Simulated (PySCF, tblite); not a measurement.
**C7H12GeO: geometry, infrared bands and NMR shifts**

Wanted: the infrared bands and NMR shifts of C7H12GeO (`CC[C]1=C(CC=O)[CH2][GeH2]1`), by calculation.

Computed with tblite 0.8.0 and PySCF 2.14.0, with density-fitted response routines of our own, on a single molecule in the gas phase. Atoms are numbered from 0 throughout.

## 1. Starting geometry

21 atoms, charge 0, multiplicity 1; geometry from: force field or distance geometry start.

Bonds of the start (Å): C0–C1 1.54, C1–C2 1.50, C2–C3 1.39, C3–C4 1.50, C4–C5 1.50, C5–O6 1.22, C3–C7 1.50, C7–Ge8 1.81, Ge8–C2 1.94, C0–H9 1.12, C0–H10 1.10, C0–H11 1.12, C1–H12 1.10, C1–H13 1.10, C4–H14 1.11, C4–H15 1.11, C5–H16 1.08, C7–H17 1.11, C7–H18 1.11, Ge8–H19 1.55, Ge8–H20 1.56.

## 2. Optimising the geometry with GFN2-xTB

What the job is given:

```
{"job": {"kind": "relax", "xc": "GFN2-xTB", "basis": "xTB"}, "charge": 0, "multiplicity": 1}
C     -1.564300    -1.273500     1.403000
C     -1.628000    -0.604100     0.022600
C     -0.573200     0.457300    -0.082400
C      0.814800     0.434300    -0.140600
C      1.810500    -0.690500    -0.060500
C      1.591300    -1.650700    -1.197400
O      1.791000    -1.300200    -2.352900
C      0.999900     1.914900    -0.260000
Ge    -0.748500     2.375700    -0.276900
H     -1.717500    -0.513200     2.208000
H     -0.603500    -1.787000     1.550100
H     -2.388600    -2.027000     1.483300
H     -1.465100    -1.368700    -0.749300
H     -2.621600    -0.155500    -0.118400
H      2.837300    -0.266300    -0.122800
H      1.698400    -1.218100     0.912700
H      1.271000    -2.660600    -0.983700
H      1.491900     2.165300    -1.221000
H      1.522100     2.334500     0.622500
H     -1.284200     2.785300    -1.668500
H     -1.242400     3.065000     1.031700
```

On the command line:

```
> OMP_NUM_THREADS=1 python probes_run.py task.json out
```

One launch serves the whole session: the jobs run in the order shown.

Output:

```text
step      E/eV     max force
  0    -733.87877    5.633
  1    -734.40801    2.839
  2    -734.51345    2.086
  3    -734.61095    0.823
  4    -734.71861    0.881
  5    -734.77384    0.876
  6    -734.84584    0.615
  7    -734.87906    0.471
  8    -734.90175    0.350
  9    -734.91840    0.325
 10    -734.93458    0.285
 11    -734.94472    0.191
 12    -734.95030    0.167
 13    -734.95380    0.164
 14    -734.95754    0.153
 15    -734.96163    0.194
 16    -734.96504    0.167
 17    -734.96729    0.086
 18    -734.96896    0.092
 19    -734.97053    0.093
 20    -734.97214    0.120
 21    -734.97390    0.097
 22    -734.97594    0.127
 23    -734.97822    0.130
 24    -734.98032    0.142
 25    -734.98205    0.154
 26    -734.98351    0.113
 27    -734.98469    0.090
 28    -734.98558    0.065
 29    -734.98621    0.066
 30    -734.98674    0.061
 31    -734.98731    0.063
 32    -734.98793    0.061
 33    -734.98853    0.058
 34    -734.98910    0.055
 35    -734.98968    0.056
 36    -734.99032    0.068
 37    -734.99100    0.063
 38    -734.99165    0.061
 39    -734.99227    0.066
 40    -734.99289    0.075
 41    -734.99348    0.063
 42    -734.99401    0.053
 43    -734.99450    0.046
 44    -734.99496    0.054
 45    -734.99538    0.057
 46    -734.99575    0.042
 47    -734.99612    0.054
 48    -734.99654    0.051
 49    -734.99699    0.052
 50    -734.99743    0.050
 51    -734.99787    0.048
 52    -734.99841    0.065
 53    -734.99911    0.067
 54    -734.99991    0.071
 55    -735.00072    0.063
 56    -735.00155    0.067
 57    -735.00247    0.086
 58    -735.00347    0.092
 59    -735.00398    0.249
 60    -735.00540    0.061
 61    -735.00645    0.055
 62    -735.00782    0.073
 63    -735.00874    0.072
 64    -735.00961    0.055
 65    -735.01021    0.058
 66    -735.01066    0.051
 67    -735.01117    0.083
 68    -735.01177    0.070
 69    -735.01236    0.105
 70    -735.01289    0.050
 71    -735.01336    0.062
 72    -735.01398    0.073
 73    -735.01482    0.095
 74    -735.01613    0.107
 75    -735.01713    0.214
 76    -735.01900    0.129
 77    -735.02040    0.112
 78    -735.02378    0.335
 79    -735.02508    0.203
 80    -735.02742    0.220
 81    -735.02996    0.537
 82    -735.03184    0.175
 83    -735.03339    0.084
 84    -735.03626    0.465
 85    -735.03887    0.341
 86    -735.04368    0.209
 87    -735.04585    0.228
 88    -735.04707    0.328
 89    -735.05003    0.129
 90    -735.05282    0.129
 91    -735.05816    0.146
 92    -735.06162    0.205
 93    -735.06623    0.299
 94    -735.07319    0.166
 95    -735.07776    0.281
 96    -735.08364    0.218
 97    -735.08876    0.193
 98    -735.09416    0.164
 99    -735.09625    0.134
100    -735.09827    0.134
101    -735.09948    0.066
102    -735.10029    0.050
103    -735.10088    0.063
104    -735.10128    0.055
105    -735.10205    0.055
106    -735.10258    0.066
107    -735.10312    0.052
108    -735.10351    0.039
109    -735.10388    0.036
110    -735.10424    0.043
111    -735.10459    0.041
112    -735.10487    0.034
113    -735.10512    0.040
114    -735.10544    0.051
115    -735.10592    0.056
116    -735.10666    0.044
117    -735.10708    0.046
118    -735.10748    0.046
119    -735.10790    0.052
120    -735.10840    0.051
121    -735.10890    0.092
122    -735.10930    0.050
123    -735.10972    0.056
124    -735.11015    0.049
125    -735.11047    0.053
126    -735.11089    0.050
127    -735.11118    0.062
128    -735.11146    0.068
129    -735.11177    0.077
130    -735.11215    0.073
131    -735.11258    0.057
132    -735.11298    0.048
133    -735.11328    0.036
134    -735.11351    0.029
135    -735.11372    0.028
136    -735.11393    0.027
137    -735.11411    0.031
138    -735.11427    0.025
139    -735.11442    0.022
140    -735.11458    0.027
141    -735.11477    0.032
142    -735.11494    0.030
143    -735.11508    0.028
144    -735.11519    0.022
145    -735.11531    0.025
146    -735.11547    0.032
147    -735.11565    0.033
148    -735.11584    0.032
149    -735.11602    0.035
150    -735.11621    0.032
151    -735.11644    0.049
152    -735.11672    0.047
153    -735.11707    0.064
154    -735.11742    0.046
155    -735.11783    0.091
156    -735.11820    0.054
157    -735.11890    0.051
158    -735.11963    0.098
159    -735.11993    0.095
160    -735.12035    0.046
161    -735.12070    0.084
162    -735.12101    0.108
163    -735.12131    0.026
164    -735.12146    0.048
165    -735.12156    0.021
166    -735.12163    0.036
167    -735.12172    0.033
168    -735.12182    0.044
169    -735.12196    0.041
170    -735.12213    0.047
171    -735.12232    0.028
172    -735.12248    0.059
173    -735.12263    0.045
174    -735.12277    0.028
175    -735.12296    0.032
176    -735.12311    0.021
177    -735.12326    0.028
178    -735.12343    0.028
179    -735.12356    0.023
180    -735.12365    0.050
181    -735.12372    0.022
182    -735.12381    0.017
183    -735.12391    0.015
184    -735.12398    0.019
185    -735.12407    0.020
186    -735.12415    0.021
187    -735.12425    0.024
188    -735.12440    0.031
189    -735.12459    0.029
190    -735.12480    0.070
191    -735.12500    0.041
192    -735.12529    0.039
193    -735.12579    0.035
194    -735.12619    0.041
195    -735.12660    0.039
196    -735.12687    0.045
197    -735.12707    0.054
198    -735.12728    0.029
199    -735.12748    0.035
200    -735.12766    0.032
201    -735.12788    0.032
202    -735.12812    0.036
203    -735.12838    0.036
204    -735.12861    0.031
205    -735.12874    0.072
206    -735.12892    0.023
207    -735.12905    0.022
208    -735.12925    0.032
209    -735.12940    0.027
210    -735.12963    0.031
211    -735.12987    0.035
212    -735.13016    0.036
213    -735.13049    0.044
214    -735.13086    0.038
215    -735.13125    0.144
216    -735.13172    0.060
217    -735.13190    0.159
218    -735.13274    0.051
219    -735.13309    0.046
220    -735.13335    0.053
221    -735.13355    0.051
222    -735.13377    0.034
223    -735.13410    0.048
224    -735.13431    0.053
225    -735.13449    0.048
226    -735.13465    0.027
227    -735.13477    0.025
228    -735.13489    0.023
229    -735.13494    0.016
230    -735.13500    0.019
231    -735.13504    0.026
232    -735.13508    0.023
233    -735.13514    0.015
234    -735.13516    0.011
235    -735.13520    0.011
236    -735.13522    0.009
```

The steps of the relaxation: (not every step is listed)

| step | energy from step 0 (eV) | largest force (eV/Å) |
| --- | --- | --- |
| 0 | 0.0000 | 5.6326 |
| 1 | -0.5292 | 2.8388 |
| 2 | -0.6347 | 2.0860 |
| 3 | -0.7322 | 0.8230 |
| 4 | -0.8398 | 0.8814 |
| 5 | -0.8951 | 0.8755 |
| 6 | -0.9671 | 0.6150 |
| 7 | -1.0003 | 0.4712 |
| 8 | -1.0230 | 0.3500 |
| 30 | -1.1080 | 0.0614 |
| 52 | -1.1196 | 0.0651 |
| 74 | -1.1374 | 0.1074 |
| 96 | -1.2049 | 0.2181 |
| 118 | -1.2287 | 0.0462 |
| 140 | -1.2358 | 0.0272 |
| 162 | -1.2422 | 0.1078 |
| 184 | -1.2452 | 0.0187 |
| 206 | -1.2501 | 0.0228 |
| 228 | -1.2561 | 0.0234 |
| 231 | -1.2563 | 0.0260 |
| 232 | -1.2563 | 0.0228 |
| 233 | -1.2564 | 0.0147 |
| 234 | -1.2564 | 0.0109 |
| 235 | -1.2564 | 0.0108 |
| 236 | -1.2564 | 0.0094 |

Close pairs (by a distance rule), those that changed most:

| bond | before (Å) | after (Å) | change (Å) |
| --- | --- | --- | --- |
| C7–Ge8 | 1.808 | 2.002 | +0.194 |
| C2–C3 | 1.389 | 1.341 | -0.049 |
| Ge8–H20 | 1.559 | 1.511 | -0.048 |
| Ge8–H19 | 1.546 | 1.510 | -0.036 |
| C2–Ge8 | 1.936 | 1.969 | +0.033 |
| C0–H11 | 1.120 | 1.087 | -0.032 |
| C0–H9 | 1.118 | 1.090 | -0.028 |
| C5–H16 | 1.081 | 1.108 | +0.027 |

The next job starts from the end point, and lists it.

## 3. Harmonic vibrations with GFN2-xTB

What the job is given:

```
{"job": {"kind": "ir", "xc": "GFN2-xTB", "basis": "xTB"}, "charge": 0, "multiplicity": 1}
C     -2.238676    -0.782245     1.580926
C     -1.258479    -1.051411     0.444652
C     -0.436148     0.158496     0.160293
C      0.859491     0.268598    -0.165853
C      1.872288    -0.813959    -0.402433
C      1.783736    -1.149896    -1.864208
O      2.596435    -0.860445    -2.695631
C      1.195603     1.729893    -0.342935
Ge    -0.716282     2.106749     0.115627
H     -2.874798     0.064937     1.324216
H     -1.699335    -0.539306     2.494290
H     -2.868064    -1.649151     1.767877
H     -0.610576    -1.895674     0.700180
H     -1.820023    -1.324848    -0.454393
H      2.874662    -0.457684    -0.161352
H      1.625945    -1.697713     0.189142
H      0.838789    -1.661954    -2.134273
H      1.534490     1.966629    -1.351052
H      1.958874     2.073387     0.355289
H     -1.604052     2.687460    -0.958843
H     -1.022800     2.845079     1.398009
```

Output:

```text
mode    cm-1     km/mol
  1      33.6      2.60
  2      37.4      1.55
  3      41.0      2.94
  4     100.7      0.60
  5     137.5      1.97
  6     182.5      0.32
  7     203.7      2.78
  8     253.5      0.76
  9     297.6      2.57
 10     362.6      9.28
 11     396.7     31.81
 12     448.8     28.72
 13     474.7     19.17
 14     500.6     20.45
 15     538.3     56.05
 16     543.4     29.84
 17     558.6     81.36
 18     643.6      5.83
 19     742.8     42.16
 20     801.7      7.71
 21     818.0    306.93
 22     837.6      9.91
 23     911.1      0.30
 24     947.6      3.37
 25     991.0     30.61
 26    1029.0     20.51
 27    1047.3      0.34
 28    1078.1      4.60
 29    1091.9      6.34
 30    1107.1     48.36
 31    1131.4     11.86
 32    1171.4     39.53
 33    1219.0      5.09
 34    1237.8      1.12
 35    1251.8     42.41
 36    1312.0      1.05
 37    1377.5     22.50
 38    1407.3      2.19
 39    1435.5      2.31
 40    1442.0      3.20
 41    1467.6      0.61
 42    1492.0      4.30
 43    1497.5      3.34
 44    1665.3     21.75
 45    1785.6    447.06
 46    1876.5    318.29
 47    1955.0    550.51
 48    2756.5    106.60
 49    2929.4     36.65
 50    2947.1     37.93
 51    2960.0     37.37
 52    2971.1     11.50
 53    2978.5     33.99
 54    3000.4     22.79
 55    3002.5     43.99
 56    3028.5     35.53
 57    3035.2     42.60
```

The strongest bands and the atoms that carry them (share of the mass-weighted mode):

| cm⁻¹ | km/mol | atoms |
| --- | --- | --- |
| 538 | 56.0 | H19 42 %, C2 15 %, H20 13 % |
| 559 | 81.4 | H20 17 %, H19 17 %, C1 13 %, C7 10 % |
| 818 | 306.9 | H19 48 %, H20 48 % |
| 1107 | 48.4 | H14 23 %, C5 18 %, C4 14 %, H15 12 % |
| 1786 | 447.1 | C5 59 %, O6 39 % |
| 1876 | 318.3 | H20 55 %, H19 44 % |
| 1955 | 550.5 | H19 55 %, H20 44 % |
| 2756 | 106.6 | H16 94 % |

## 4. Shielding tensors: PBE0/pcSseg-1

Same as in step 3 but for these lines:

```diff
@@ -1,2 +1,2 @@
-{"job": {"kind": "ir", "xc": "GFN2-xTB", "basis": "xTB"}, "charge": 0, "multiplicity": 1}
+{"job": {"kind": "nmr", "xc": "PBE0", "basis": "pcSseg-1"}, "charge": 0, "multiplicity": 1}
 C     -2.238676    -0.782245     1.580926
```

Method: GIAO PBE0/pcSseg-1 NMR shielding, non-relativistic, gas phase.

Output:

```text
coarse grid: 78520 points
cycle   1  E = -2425.0181093143  dE =  5.692e-01  |g| = 1.174e+00  |ddm| = 4.359e+00
cycle   2  E = -2424.6198033639  dE =  3.983e-01  |g| = 1.821e+00  |ddm| = 2.198e+00
cycle   3  E = -2425.1768006654  dE = -5.570e-01  |g| = 3.930e-01  |ddm| = 1.714e+00
cycle   4  E = -2425.2031900995  dE = -2.639e-02  |g| = 9.679e-02  |ddm| = 3.143e-01
cycle   5  E = -2425.2046511708  dE = -1.461e-03  |g| = 2.517e-02  |ddm| = 1.059e-01
cycle   6  E = -2425.2048118475  dE = -1.607e-04  |g| = 8.825e-03  |ddm| = 3.528e-02
cycle   7  E = -2425.2048281670  dE = -1.632e-05  |g| = 2.930e-03  |ddm| = 9.933e-03
cycle   8  E = -2425.2048299816  dE = -1.815e-06  |g| = 1.010e-03  |ddm| = 3.273e-03
final grid: 167168 points
cycle   9  E = -2425.2048765820  dE =  4.909e-07  |g| = 1.900e-03  |ddm| = 4.028e-03
cycle  10  E = -2425.2048741464  dE =  2.436e-06  |g| = 3.797e-03  |ddm| = 4.865e-03
cycle  11  E = -2425.2048774094  dE = -3.263e-06  |g| = 2.132e-04  |ddm| = 3.137e-03
cycle  12  E = -2425.2048774196  dE = -1.023e-08  |g| = 3.473e-05  |ddm| = 2.574e-04
cycle  13  E = -2425.2048774198  dE = -2.196e-10  |g| = 1.315e-05  |ddm| = 3.864e-05
converged SCF energy = -2425.2048774198

GIAO shielding tensors (ppm)
atom      isotropic    diamagn.    paramagn.     s11        s22        s33       span
  0 C      168.523     247.328     -78.805    155.625    165.697    184.247     28.622
  1 C      158.979     246.791     -87.812    146.460    159.283    171.194     24.734
  2 C       24.245     262.998    -238.753    -64.941     26.604    111.073    176.014
  3 C       37.166     264.268    -227.101    -63.752     51.624    123.627    187.379
  4 C      133.100     248.444    -115.344     97.964    136.487    164.848     66.884
  5 C       -9.129     251.358    -260.487   -104.090    -15.864     92.566    196.656
  6 O     -348.477     394.186    -742.663   -939.338   -441.747    335.655   1274.993
  7 C      163.220     253.257     -90.037    147.043    156.781    185.836     38.792
  8 Ge    1488.776    2757.269   -1268.493   1421.071   1475.659   1569.599    148.528
  9 H       30.598      30.267       0.331     26.224     30.540     35.030      8.806
 10 H       30.683      30.387       0.296     27.172     28.890     35.988      8.816
 11 H       30.383      27.863       2.520     25.696     27.482     37.971     12.276
 12 H       29.178      32.575      -3.397     24.614     29.522     33.399      8.785
 13 H       29.441      31.156      -1.716     24.620     28.393     35.310     10.690
 14 H       28.848      30.943      -2.096     26.032     28.146     32.365      6.332
 15 H       27.948      31.443      -3.496     24.407     28.150     31.287      6.881
 16 H       22.188      30.070      -7.882     19.780     21.282     25.504      5.724
 17 H       29.632      31.935      -2.303     25.787     27.714     35.396      9.608
 18 H       29.803      31.740      -1.937     25.888     27.457     36.065     10.177
 19 H       26.763      29.772      -3.009     21.003     21.432     37.854     16.851
 20 H       26.681      29.756      -3.075     20.944     21.560     37.539     16.594
```

Wall time 67 s (1 thread of Arm Neoverse V1, shared host); peak memory 1.1 GiB.

The references, computed at this level on geometries of the same kind, shield at (ppm): ¹H TMS 31.72, ¹³C TMS 186.9, ¹⁷O H2O 336.1, ⁷³Ge GeMe4 1331. Their shielding less the atom's gives the shift. The references are single molecules in the gas phase, so shifts against H2O, NH3, PH3, H3PO4 or CFCl3 are not on the usual liquid scales and can be off by tens of ppm. Atoms listed in one row are averaged.

| atoms | environment | σ (ppm) | δ (ppm) |
| --- | --- | --- | --- |
| C5 | aldehyde carbonyl carbon | -9.1 | 196.1 |
| C2 | fully substituted alkene carbon | 24.2 | 162.7 |
| C3 | fully substituted alkene carbon | 37.2 | 149.8 |
| C4 | sp3 CH2 α to a carbonyl | 133.1 | 53.8 |
| C1 | allylic sp3 CH2 | 159.0 | 27.9 |
| C7 | allylic sp3 CH2 bonded to Ge | 163.2 | 23.7 |
| C0 | methyl carbon | 168.5 | 18.4 |
| H16 | hydrogen on an aldehyde carbonyl carbon | 22.19 | 9.53 |
| H19, H20 | hydrogen on a germanium bonded to 2 C, in a 4-membered ring | 26.72 | 4.99 |
| H14, H15 | hydrogen on an sp3 CH2 α to a carbonyl | 28.40 | 3.32 |
| H12, H13 | hydrogen on an allylic sp3 CH2 | 29.31 | 2.41 |
| H17, H18 | hydrogen on an allylic sp3 CH2 bonded to Ge | 29.72 | 2.00 |
| H9, H10, H11 | hydrogen on a methyl carbon | 30.55 | 1.16 |
| O6 | aldehyde oxygen | -348.5 | 684.6 |
| Ge8 | germanium bonded to 2 C, 2 H, in a 4-membered ring | 1489 | -158 |

Charges from the same density, by scheme (e):

| atoms | Mulliken | IAO | Hirshfeld | ESP fit |
| --- | --- | --- | --- | --- |
| C0 | -0.27 | -0.41 | -0.12 | -0.41 |
| C1 | -0.19 | -0.26 | -0.07 | 0.25 |
| C2 | -0.43 | -0.23 | -0.08 | -0.36 |
| C3 | -0.27 | 0.01 | 0.00 | 0.27 |
| C4 | -0.11 | -0.33 | -0.08 | -0.46 |
| C5 | 0.24 | 0.28 | 0.14 | 0.54 |
| O6 | -0.35 | -0.38 | -0.23 | -0.46 |
| C7 | -0.36 | -0.50 | -0.16 | -0.55 |
| Ge8 | 0.51 | 0.59 | 0.33 | 0.39 |

Mayer bond orders: C0–C1 1.06, C1–C2 1.06, C2–C3 1.69, C3–C4 1.03, C4–C5 0.97, C5–O6 2.02, C3–C7 1.00, C7–Ge8 0.94, Ge8–C2 0.90.

Ring of atoms C2, C3, C7, Ge8: NICS(0) 0.1, NICS(1) -2.4, NICS(1)zz 4.2 ppm (means of both faces).

## 5. Summary of results

| quantity | value |
| --- | --- |
| strongest single infrared mode (GFN2-xTB) | 1955 cm⁻¹, 551 km/mol |
| zero-point energy (GFN2-xTB) | 102.2 kcal/mol |
| ¹³C shifts against TMS (PBE0/pcSseg-1) | 196.1, 162.7, 149.8, 53.8, 27.9, 23.7, 18.4 ppm |
| ¹H shifts against TMS (PBE0/pcSseg-1, means over atoms taken as alike) | 9.53, 4.99, 3.32, 2.41, 2.00, 1.16 ppm |
| ¹⁷O shifts against H2O (PBE0/pcSseg-1) | 684.6 ppm |
| ⁷³Ge shifts against GeMe4 (PBE0/pcSseg-1) | -158 ppm |

**Reading.** Relaxing lowered the energy by 1.256 eV in 236 steps; the close pair that moved most is C7–Ge8, from 1.808 to 2.002 Å. No mode is imaginary among the 57: a minimum at this level. The strongest single mode, at 1955 cm⁻¹, moves mainly H19 and H20. Unscaled tight-binding wavenumbers are off by several per cent, some by more. Its intensities can rank the bands wrongly. C5 (aldehyde carbonyl carbon) lies farthest downfield among carbon, at 196.1 ppm; the double bond to the heteroatom, with no lone-pair donor beside it, deshields it most. H16 (hydrogen on an aldehyde carbonyl carbon) lies farthest downfield among hydrogen, at 9.53 ppm; the formyl region, downfield of aromatic protons. At PBE0/pcSseg-1: The largest span, 1275 ppm, is at O6, where the paramagnetic term is -743 ppm. Spin-orbit coupling is left out, which matters for shieldings and couplings at and beside the heavy atoms.
